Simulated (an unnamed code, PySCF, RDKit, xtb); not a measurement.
# Which structure has the formula CH4AgAl?

Given the formula CH4AgAl and nothing else, which arrangement of the atoms is the most stable in the gas at 298.15 K, and what are its properties?

The funnel: GFN2-xTB relaxations, single points with a density functional, relaxations at r2SCAN-D4/def2-SVP, harmonic vibrations, and a last energy at a higher level. All values are calculated.

7 further runs of the same task are left out: 7 set aside as unsound or not needed.

### 1 Possible bonding patterns

A program enumerates the bonding patterns with one Lewis structure each (two rings at most, one unusual centre or charged pair), with their diastereomers. O–O, O–halogen and N–halogen bonds and N–N–N chains are not drawn. That gives 5 candidates.

| label | SMILES | spin |
| --- | --- | --- |
| c069 | [CH3][Al+][AgH-] | singlet |
| c186 | [CH3][Ag-][AlH+] | singlet |
| c659 | [AlH2][CH2][Ag] | singlet |
| c892 | [CH3][AlH][Ag] | singlet |
| c978 | [CH2+][Ag-][AlH2] | singlet |

Candidates are built by distance geometry, with a force field where one applies, in up to four conformers (letters a to d). 16 starts with atoms placed at random are added, to find patterns that the rules miss.

### 2 Search with GFN2-xTB

All 21 starts are relaxed the same way. One of them, c506 (atoms placed at random), in full:

start.xyz

```xyz
7
c506
C     -1.647860     0.106670     0.148960
Ag     0.504460     0.039550     0.934620
Al    -1.016520     0.799080    -1.358300
H      1.604890     0.607550    -0.867060
H      1.311670    -0.852270    -0.064310
H     -0.590210    -0.604360    -0.931550
H     -0.033050    -0.465110    -1.833130
```

Launch:

```console
xtb start.xyz --gfn 2 --opt
```

Log (excerpt; [...] marks lines left out):

```text
* xtb version 6.7.1
[...]
          :  # basis functions                  28          :
[...]
          :  # electrons                        22          :
[...]
          :  Hamiltonian                  GFN2-xTB          :
[...]
          :  net charge                          0          :
          :  unpaired electrons                  0          :
[...]
   *** convergence criteria satisfied after 26 iterations ***
[...]
   *** GEOMETRY OPTIMIZATION CONVERGED AFTER 27 ITERATIONS ***
[...]
   *** convergence criteria satisfied after 3 iterations ***
[...]
         ::                     SUMMARY                     ::
         :::::::::::::::::::::::::::::::::::::::::::::::::::::
         :: total energy              -9.046755521359 Eh    ::
         :: gradient norm              0.000533660101 Eh/a0 ::
         :: HOMO-LUMO gap              1.509942953050 eV    ::
         ::.................................................::
         :: SCC energy                -9.100124579032 Eh    ::
         :: -> isotropic ES            0.027787392258 Eh    ::
         :: -> anisotropic ES          0.006038662218 Eh    ::
         :: -> anisotropic XC         -0.032574120650 Eh    ::
         :: -> dispersion             -0.003981307995 Eh    ::
         :: repulsion energy           0.053369057673 Eh    ::
         :: add. restraining           0.000000000000 Eh    ::
         :: total charge               0.000000000000 e     ::
         :::::::::::::::::::::::::::::::::::::::::::::::::::::
[...]
        11        2.0000           -0.3587040              -9.7608 (HOMO)
        12                         -0.3032146              -8.2509 (LUMO)
[...]
     #   Z          covCN         q      C6AA      α(0)
     1   6          2.644    -0.166    32.293     9.296
     2  47          2.485     0.053   258.434    33.245
     3  13          3.246     0.319    94.479    19.807
     4   1          0.860    -0.124     6.508     3.996
     5   1          0.936    -0.088     5.152     3.549
     6   1          0.922     0.103     1.759     2.074
     7   1          0.879    -0.097     5.464     3.659
[...]
     #   Z sym  total        # sym  WBO       # sym  WBO       # sym  WBO
 ---------------------------------------------------------------------------
     1   6      3.627 --     2      1.440     3      1.130     6      0.853
     2  47      2.949 --     1      1.440     5      0.838     3      0.445
                             4      0.145
     3  13      3.307 --     1      1.130     7      0.894     4      0.731
                             2      0.445
     4   1      0.985 --     3      0.731     2      0.145
     5   1      0.992 --     2      0.838
     6   1      0.989 --     1      0.853
     7   1      0.991 --     3      0.894
 ---------------------------------------------------------------------------
[...]
molecular dipole:
                 x           y           z       tot (Debye)
 q only:       -0.383      -0.059      -0.096
   full:        0.475       0.392       1.187       3.398
molecular quadrupole (traceless):
[...]
          | TOTAL ENERGY               -9.046755521359 Eh   |
          | GRADIENT NORM               0.000533660101 Eh/α |
          | HOMO-LUMO GAP               1.509942953050 eV   |
           -------------------------------------------------
[...]
```

### 3 The minima found

21 of the 21 relaxations converged; 7 ended on a minimum already found. 14 distinct structures remain:

| label | start | SMILES after | spin | energy (kcal/mol) | note |
| --- | --- | --- | --- | --- | --- |
| c251 | random | [CH3][Al][AgH] ‡ | singlet | 0.0 |  |
| c892a | drawn | [CH3][AlH][Ag] | singlet | 4.2 |  |
| c252 | random and drawn | [CH2]1[AlH2][Ag]1 ‡ | singlet | 21.6 |  |
| c078 | random | [CH2][Al][AgH2] ‡ | singlet | 25.4 |  |
| c186a | drawn | [CH3][Ag][AlH] ‡ | singlet | 32.1 |  |
| c111 | random | [CH2][AlH][AgH] ‡ | singlet | 37.0 |  |
| c653 | random | [CH2][AlH][AgH] ‡ | singlet | 37.6 |  |
| c137 | random | [CH2][AlH][AgH] ‡ | singlet | 37.6 |  |
| c802 | random | [CH2]1[Al][AgH2]1 ‡ | singlet | 39.5 |  |
| c927 | random | [CH]1[AlH][AgH2]1 ‡ | singlet | 53.2 |  |
| c506 | random | [CH]1[AlH2][AgH]1 ‡ | singlet | 54.2 |  |
| c152 | random | [CH]1[AlH2][AgH]1 ‡ | singlet | 58.8 |  |
| c069a | drawn | [CH2][Al][Ag].[H][H] ‡ | singlet | 67.4 | fell apart |
| c431 | random | [CH]1[AlH][Ag]1.[H][H] ‡ | singlet | 82.0 | loosely bound |

‡ marks the bonded skeleton alone, with all bonds drawn single: no Lewis structure was assigned that passes a check against the bond lengths.

### 4 Second filter: single points

A choice of the minima (the low ones first, few conformers of a pattern, up to a cap) and the lowest that fell apart get a single point at r2SCAN-D4/def2-SVP on the tight-binding geometry, and one at HF/STO-3G for comparison. The lowest singlets are also tried as triplets at the same geometry (label ending in t). The first, c251:

input.yaml

```yaml
crystal:
  periodic: [false, false, false]
  atoms:
    - symbol: C
      position_ang: [-0.937558, -0.344133, 1.686759]
    - symbol: Ag
      position_ang: [1.239208, -1.250179, -2.190817]
    - symbol: Al
      position_ang: [-0.043277, -0.690441, -0.084258]
    - symbol: H
      position_ang: [-0.245230, -0.045547, 2.489111]
    - symbol: H
      position_ang: [-1.488490, -1.214147, 2.077866]
    - symbol: H
      position_ang: [-1.679430, 0.469281, 1.617996]
    - symbol: H
      position_ang: [0.820767, -0.745084, -3.611037]
basis:
  gaussian: {orbitals: def2-SVP}
hamiltonian: {xc: r2scan, dispersion: d4}
scf: {lower_state_search: off}
```

Launch:

```console
dft run input.yaml --threads 1 --pin off --max-ram 2610MiB --events-out events.jsonl --progress --plain --runs-dir runs
```

Log (excerpt; [...] marks lines left out):

```text
Warning: RAYON_NUM_THREADS=1 ignored (pool sized by the plan → 1); use --threads N
Functional definition: r2SCAN
  name "r2SCAN"
[...]
865 factors; their error is unknown
[...]
mean field -11693.76149644 eV, -429.7378086779 hartree, gradient 3.1e-6 eV, S^2 0.000000; 0 other end points of the search recorded, 0 dependent functions left out
reference -11693.76151191 eV, -429.7378092465 hartree; 21, 21 occupied and 62, 62 virtual orbitals, 865 factors
Total energy: -11693.79113588 eV, -429.7388979073 hartree
Checks for a lower state left out: stability, starts, cluster_reference, orbital_swaps, neighbouring_geometries, increment
```

Wall time 2.5 s (1 thread of Arm Neoverse V2, shared host).

Relative energies in kcal/mol, each column from its lowest structure that stays in one piece:

| label | SMILES | spin | GFN2-xTB | HF/STO-3G | r2SCAN-D4/def2-SVP |
| --- | --- | --- | --- | --- | --- |
| c892a | [CH3][AlH][Ag] | singlet | 4.2 | 0.0 | 0.0 |
| c252 | [CH2]1[AlH2][Ag]1 ‡ | singlet | 21.6 | 15.7 | 31.7 |
| c251 | [CH3][Al][AgH] ‡ | singlet | 0.0 | 8.2 | 32.4 |
| c892at | [CH3][AlH][Ag] | triplet | – | – | 60.3 |
| c251t | [CH3][Al][AgH] ‡ | triplet | – | – | 62.9 |
| c069a | [CH2][Al][Ag].[H][H] ‡ | singlet | 67.4 | 130.6 | 71.4 |
| c252t | [CH2]1[AlH2][Ag]1 ‡ | triplet | – | – | 78.4 |
| c078 | [CH2][Al][AgH2] ‡ | singlet | 25.4 | 71.6 | 96.5 |

‡ marks the bonded skeleton alone, with all bonds drawn single: no Lewis structure was assigned that passes a check against the bond lengths.

### 5 Refinement at r2SCAN-D4/def2-SVP

3 candidates are relaxed at r2SCAN-D4/def2-SVP (chosen among the lowest in one piece). The first, c892a:

input.yaml

```yaml
crystal:
  periodic: [false, false, false]
  atoms:
    - {symbol: C, position_ang: [-1.429426, 0.197081, 0.695231]}
    - {symbol: Ag, position_ang: [0.895939, 1.793038, -2.361533]}
    - {symbol: Al, position_ang: [-0.122827, 1.508129, -0.074243]}
    - {symbol: H, position_ang: [-2.419964, 0.202467, 0.225550]}
    - {symbol: H, position_ang: [-1.584572, 0.468736, 1.750788]}
    - {symbol: H, position_ang: [-1.094341, -0.846527, 0.690158]}
    - {symbol: H, position_ang: [0.325292, 2.567364, 1.041014]}
basis:
  gaussian: {orbitals: def2-SVP}
hamiltonian: {xc: {name: r2SCAN}, dispersion: d4}
scf: {lower_state_search: off}
relax: {f_tol: 0.003}
```

Launch:

```console
dft run input.yaml --threads 1 --pin off --max-ram 2610MiB --events-out events.jsonl --progress --plain --runs-dir runs
```

Log (excerpt; [...] marks lines left out):

```text
Warning: RAYON_NUM_THREADS=1 ignored (pool sized by the plan → 1); use --threads N
[...]
Functional definition: r2SCAN
  name "r2SCAN"
[...]
865 factors; their error is unknown
[...]
mean field -11695.16631787 eV, -429.7894349134 hartree, gradient 6.0e-6 eV, S^2 0.000000; 0 other end points of the search recorded, 0 dependent functions left out
[...]
reference -11695.16633261 eV, -429.7894354550 hartree; 21, 21 occupied and 62, 62 virtual orbitals, 865 factors
relax step   1: F+E_penalty+E_count = -11695.19446840 eV  Δ(F+E_penalty+E_count) = +0.000e0 eV  max|allowed force component| = 5.051e-1 eV/Å  Δτ_max = 0.0000 Å  (17 SCF iters, accepted)
[...]
relax step   5: F+E_penalty+E_count = -11695.29265326 eV  Δ(F+E_penalty+E_count) = +6.158e-6 eV  max|allowed force component| = 7.892e-2 eV/Å  Δτ_max = 0.0169 Å  (20 SCF iters, rejected (line search))
[...]
relax step   6: F+E_penalty+E_count = -11695.29293862 eV  Δ(F+E_penalty+E_count) = -2.792e-4 eV  max|allowed force component| = 2.361e-3 eV/Å  Δτ_max = 0.0081 Å  (21 SCF iters, accepted)
Total energy: -11695.29295325 eV, -429.7940886776 hartree
Atom 0 at    -1.399926     0.232116     0.688388 Å, force     0.000414     0.000837     0.000624 eV/Å
Atom 1 at     0.677449     1.565396    -2.248786 Å, force    -0.000434    -0.000662    -0.000220 eV/Å
Atom 2 at    -0.115523     1.571877     0.044995 Å, force    -0.001536    -0.001272     0.001250 eV/Å
Atom 3 at    -2.332375     0.262491     0.096936 Å, force     0.001282     0.000911     0.000142 eV/Å
Atom 4 at    -1.666041     0.365170     1.750088 Å, force    -0.001428    -0.002361    -0.001205 eV/Å
Atom 5 at    -1.000499    -0.790106     0.562821 Å, force     0.000592     0.001449    -0.000051 eV/Å
Atom 6 at     0.407017     2.683344     1.072523 Å, force     0.001111     0.001096    -0.000539 eV/Å
Dipole moment:     0.003626    -0.110526    -0.261864 e Å
Checks for a lower state left out: stability, starts, cluster_reference, orbital_swaps, neighbouring_geometries, increment
```

Wall time 17 s (1 thread of Arm Neoverse V2, shared host).

Energy change by step (eV): 0.0000, -0.0797, -0.0959, -0.0982, -0.0982, -0.0985.

After the run. Bond lengths: C1–Al3 1.964 Å, Ag2–Al3 2.427 Å, C1–H4 1.105 Å, C1–H5 1.103 Å, C1–H6 1.105 Å, Al3–H7 1.601 Å. Angles: C1–Al3–Ag2 121.4°, C1–Al3–H7 118.5°, Ag2–Al3–H7 120.1°, Al3–C1–H4 111.0°, Al3–C1–H5 113.0°, Al3–C1–H6 110.9°, H4–C1–H5 108.0°, H4–C1–H6 105.7°, H5–C1–H6 108.0°.

### 6 Ranking at r2SCAN-D4/def2-SVP

| label | spin | r2SCAN-D4/def2-SVP (kcal/mol) | r2SCAN-D4/def2-SVP, relaxed (kcal/mol) | time |
| --- | --- | --- | --- | --- |
| c892a | singlet | 0.0 | 0.0 | 17 s |
| c251 | singlet | 32.4 | 22.0 | 33 s |
| c252 | singlet | 31.7 | 22.8 | 49 s |

c892a: Bond lengths: C1–Al3 1.964 Å, Ag2–Al3 2.427 Å, C1–H4 1.105 Å, C1–H5 1.103 Å, C1–H6 1.105 Å, Al3–H7 1.601 Å. Angles: C1–Al3–Ag2 121.4°, C1–Al3–H7 118.5°, Ag2–Al3–H7 120.1°, Al3–C1–H4 111.0°, Al3–C1–H5 113.0°, Al3–C1–H6 110.9°, H4–C1–H5 108.0°, H4–C1–H6 105.7°, H5–C1–H6 108.0°.

c251: Bond lengths: C1–Al3 1.957 Å, Ag2–Al3 2.427 Å, C1–H4 1.105 Å, C1–H5 1.105 Å, C1–H6 1.106 Å, Ag2–H7 1.671 Å. Angles: C1–Al3–Ag2 166.7°, Al3–C1–H4 112.1°, Al3–C1–H5 111.9°, Al3–C1–H6 111.5°, Al3–Ag2–H7 166.1°, H4–C1–H5 107.0°, H4–C1–H6 107.0°, H5–C1–H6 107.0°.

c252: Bond lengths: C1–Ag2 2.113 Å, C1–Al3 1.928 Å, Al3–H4 1.595 Å, C1–H5 1.103 Å, C1–H6 1.103 Å, Al3–H7 1.595 Å. Angles: Ag2–C1–Al3 89.7°, Ag2–C1–H5 102.4°, Ag2–C1–H6 102.4°, Al3–C1–H5 121.8°, Al3–C1–H6 121.8°, C1–Al3–H4 119.8°, C1–Al3–H7 119.8°, H5–C1–H6 110.8°, H4–Al3–H7 120.5°.

### 7 Vibrations and thermal terms

The lowest few in one piece go on as finalists. Harmonic vibrations at r2SCAN-D4/def2-SVP test each finalist and give the zero-point energy and the thermal terms. The first, c892a:

input.yaml

```yaml
crystal:
  periodic: [false, false, false]
  atoms:
    - {symbol: C, position_ang: [-1.399926, 0.232116, 0.688388]}
    - {symbol: Ag, position_ang: [0.677449, 1.565396, -2.248786]}
    - {symbol: Al, position_ang: [-0.115523, 1.571877, 0.044995]}
    - {symbol: H, position_ang: [-2.332375, 0.262491, 0.096936]}
    - {symbol: H, position_ang: [-1.666041, 0.365170, 1.750088]}
    - {symbol: H, position_ang: [-1.000499, -0.790106, 0.562821]}
    - {symbol: H, position_ang: [0.407017, 2.683344, 1.072523]}
basis:
  gaussian:
    orbitals: def2-SVP
hamiltonian:
  xc: {name: r2SCAN}
  dispersion: d4
scf:
  lower_state_search: off
phonons: {}
```

Launch:

```console
dft run input.yaml --threads 1 --pin off --max-ram 2610MiB --events-out events.jsonl --progress --plain --runs-dir runs
```

Log (excerpt; [...] marks lines left out):

```text
Warning: RAYON_NUM_THREADS=1 ignored (pool sized by the plan → 1); use --threads N
Functional definition: r2SCAN
  name "r2SCAN"
[...]
865 factors; their error is unknown
[...]
mean field -11695.26375443 eV, -429.7930156407 hartree, gradient 2.6e-6 eV, S^2 0.000000; 0 other end points of the search recorded, 0 dependent functions left out
[...]
reference -11695.26376905 eV, -429.7930161783 hartree; 21, 21 occupied and 62, 62 virtual orbitals, 865 factors
[...]
865 factors; their error is unknown
mean field -11695.26362747 eV, -429.7930109752 hartree, gradient 2.8e-6 eV, S^2 0.000000; 0 other end points of the search recorded, 0 dependent functions left out
[...]
reference -11695.26364210 eV, -429.7930115128 hartree; 21, 21 occupied and 62, 62 virtual orbitals, 865 factors
[...]
865 factors; their error is unknown
mean field -11695.26363199 eV, -429.7930111413 hartree, gradient 1.1e-6 eV, S^2 0.000000; 0 other end points of the search recorded, 0 dependent functions left out
[...]
WARN: phonons: modes at or below zero, which the zero-point energy, F, S and C_V leave out: 1, the lowest at -48.73 cm⁻¹. A minimum has none, and a first-order saddle one
[...]
Total energy: -11695.29294440 eV, -429.7940883525 hartree
Atom 0 at    -1.399926     0.232116     0.688388 Å, force     0.000484     0.000875     0.000638 eV/Å
Atom 1 at     0.677449     1.565396    -2.248786 Å, force    -0.000400    -0.000633    -0.000253 eV/Å
Atom 2 at    -0.115523     1.571877     0.044995 Å, force    -0.001627    -0.001388     0.001247 eV/Å
Atom 3 at    -2.332375     0.262491     0.096936 Å, force     0.001266     0.000915     0.000138 eV/Å
Atom 4 at    -1.666041     0.365170     1.750088 Å, force    -0.001433    -0.002363    -0.001207 eV/Å
Atom 5 at    -1.000499    -0.790106     0.562821 Å, force     0.000585     0.001471    -0.000044 eV/Å
Atom 6 at     0.407017     2.683344     1.072523 Å, force     0.001125     0.001122    -0.000520 eV/Å
Dipole moment:     0.003628    -0.110525    -0.261867 e Å
Vibrations: -48.73 120.73 283.27 328.74 547.89 623.15 626.83 744.66 1187.77 1415.11 1417.42 1869.47 3015.77 3108.90 3130.21 cm⁻¹, zero-point energy 1.141889 eV
Checks for a lower state left out: stability, starts, cluster_reference, orbital_swaps, neighbouring_geometries, increment
```

Wall time 100 s (1 thread of Arm Neoverse V2, shared host).

### 8 c892a is a saddle point: moving off it

The lowest mode of c892a is imaginary, 49i cm⁻¹. The structure is pushed 0.25 Å along it and relaxed again.

input.yaml

```yaml
basis:
  gaussian:
    orbitals: def2-SVP
crystal:
  periodic: [false, false, false]
  atoms:
    - {symbol: C, position_ang: [-1.412704, 0.245802, 0.679421]}
    - {symbol: Ag, position_ang: [0.670093, 1.562201, -2.254840]}
    - {symbol: Al, position_ang: [-0.103363, 1.566408, 0.055297]}
    - {symbol: H, position_ang: [-2.249684, 0.082298, -0.055157]}
    - {symbol: H, position_ang: [-1.851657, 0.510305, 1.687975]}
    - {symbol: H, position_ang: [-0.885154, -0.764418, 0.787010]}
    - {symbol: H, position_ang: [0.468990, 2.627188, 1.094279]}
hamiltonian:
  xc: r2scan
  dispersion: d4
scf:
  lower_state_search: off
relax:
  f_tol: 0.003
```

Launch:

```console
dft run input.yaml --threads 1 --pin off --max-ram 2610MiB --events-out events.jsonl --progress --plain --runs-dir runs
```

Log (excerpt; [...] marks lines left out):

```text
Warning: RAYON_NUM_THREADS=1 ignored (pool sized by the plan → 1); use --threads N
[...]
Functional definition: r2SCAN
  name "r2SCAN"
[...]
865 factors; their error is unknown
[...]
mean field -11695.21927699 eV, -429.7913811251 hartree, gradient 1.2e-6 eV, S^2 0.000000; 0 other end points of the search recorded, 0 dependent functions left out
[...]
reference -11695.21929169 eV, -429.7913816651 hartree; 21, 21 occupied and 62, 62 virtual orbitals, 865 factors
relax step   1: F+E_penalty+E_count = -11695.24851231 eV  Δ(F+E_penalty+E_count) = +0.000e0 eV  max|allowed force component| = 9.569e-1 eV/Å  Δτ_max = 0.0000 Å  (17 SCF iters, accepted)
[...]
relax step   7: F+E_penalty+E_count = -11695.29438532 eV  Δ(F+E_penalty+E_count) = -2.331e-4 eV  max|allowed force component| = 4.988e-2 eV/Å  Δτ_max = 0.0268 Å  (20 SCF iters, accepted)
[...]
relax step  24: F+E_penalty+E_count = -11695.29808471 eV  Δ(F+E_penalty+E_count) = -1.712e-6 eV  max|allowed force component| = 1.924e-3 eV/Å  Δτ_max = 0.0017 Å  (13 SCF iters, accepted)
Total energy: -11695.29809937 eV, -429.7942777942 hartree
Atom 0 at    -1.412339     0.226014     0.662785 Å, force    -0.000997    -0.000438     0.001924 eV/Å
Atom 1 at     0.389646     1.920613    -2.324802 Å, force     0.000179    -0.000051     0.000114 eV/Å
Atom 2 at    -0.060385     1.496068     0.021191 Å, force     0.000718     0.001847    -0.000175 eV/Å
Atom 3 at    -1.973597    -0.295047    -0.127649 Å, force     0.000137    -0.000456     0.000546 eV/Å
Atom 4 at    -2.140886     0.748055     1.310228 Å, force     0.000717    -0.000697    -0.001007 eV/Å
Atom 5 at    -0.934368    -0.539298     1.301836 Å, force    -0.000959     0.000032    -0.000886 eV/Å
Atom 6 at     0.768450     2.273378     1.150396 Å, force     0.000205    -0.000235    -0.000516 eV/Å
Dipole moment:    -0.047674    -0.044673    -0.274430 e Å
Checks for a lower state left out: stability, starts, cluster_reference, orbital_swaps, neighbouring_geometries, increment
```

Run time: 66 s. Hardware: 1 thread of Arm Neoverse V2, shared host.

The energy changes by -0.12 kcal/mol.

### 9 Zero-point energy and free-energy terms

At 298.15 K and 1 atm, ideal gas, rigid rotor and harmonic oscillator:

| label | SMILES | spin | point group | lowest mode (cm⁻¹) | zero-point (kcal/mol) | G − E (kcal/mol) |
| --- | --- | --- | --- | --- | --- | --- |
| c892a | [CH3][AlH][Ag] | singlet | Cs | 44 | 26.4 | 6.9 |
| c251 | [CH3][Al][AgH] ‡ | singlet | C1 | 15i | 25.0 | 5.7 |
| c252 | [CH2]1[AlH2][Ag]1 ‡ | singlet | Cs | 119 | 24.1 | 5.5 |

Chiral structures get −RT ln 2 for their mirror image.

‡ marks the bonded skeleton alone, with all bonds drawn single: no Lewis structure was assigned that passes a check against the bond lengths.

c251 keeps an imaginary mode, a small one that points to a nearly free motion; the harmonic terms are rough for it.

### 10 Energies at the top level

Single points at CCSD(T)/def2-TZVP on the refined geometries decide the order.

c892a, CCSD(T)/def2-TZVP:

input.yaml

```yaml
crystal:
  periodic: [false, false, false]
  atoms:
    - {symbol: C, position_ang: [-1.412339, 0.226014, 0.662785]}
    - {symbol: Ag, position_ang: [0.389646, 1.920613, -2.324802]}
    - {symbol: Al, position_ang: [-0.060385, 1.496068, 0.021191]}
    - {symbol: H, position_ang: [-1.973597, -0.295047, -0.127649]}
    - {symbol: H, position_ang: [-2.140886, 0.748055, 1.310228]}
    - {symbol: H, position_ang: [-0.934368, -0.539298, 1.301836]}
    - {symbol: H, position_ang: [0.768450, 2.273378, 1.150396]}
basis:
  gaussian:
    orbitals: def2-TZVP
correlation:
  method: ccsd_t
  frozen_orbitals: {Ag: 0, Al: 5, H: 0, C: 1}
```

Launch:

```console
dft run input.yaml --threads 1 --pin off --max-ram 2610MiB --events-out events.jsonl --progress --plain --runs-dir runs
```

Log (excerpt; [...] marks lines left out):

```text
Warning: RAYON_NUM_THREADS=1 ignored (pool sized by the plan → 1); use --threads N
Functional definition: HF
  name "HF"
[...]
1012 factors; integrals over basis functions are off by at most 8.8e-4 eV
[...]
mean field -11653.17912811 eV, -428.2464341495 hartree, gradient 3.6e-6 eV, S^2 0.000000; 0 other end points of the search recorded, 0 dependent functions left out
6 core orbitals not correlated, not the lowest: weight in the atoms' cores, before any rotation towards them, 1.000 or more for the frozen orbitals, at most 0.000 for the correlated occupied ones
reference -11653.17912811 eV, -428.2464341495 hartree; 15, 15 occupied and 111, 111 virtual orbitals, 1012 factors
second order -20.26082224 eV of doubles, -0.00000000 eV of singles
cycle   1  -19.55921645 eV  change    7.0e-1 eV  update   1.2e-1
[...]
cycle  12  -20.22387594 eV  change   -2.5e-5 eV  update   8.3e-6
perturbative correction -0.61312308 eV, -0.0225318575 hartree
Total energy: -11674.01612713 eV, -429.0121797397 hartree
```

Wall time 39 s (1 thread of Arm Neoverse V2, shared host); peak memory 0.84 GiB.

(Part 1 of 2 ends here.)
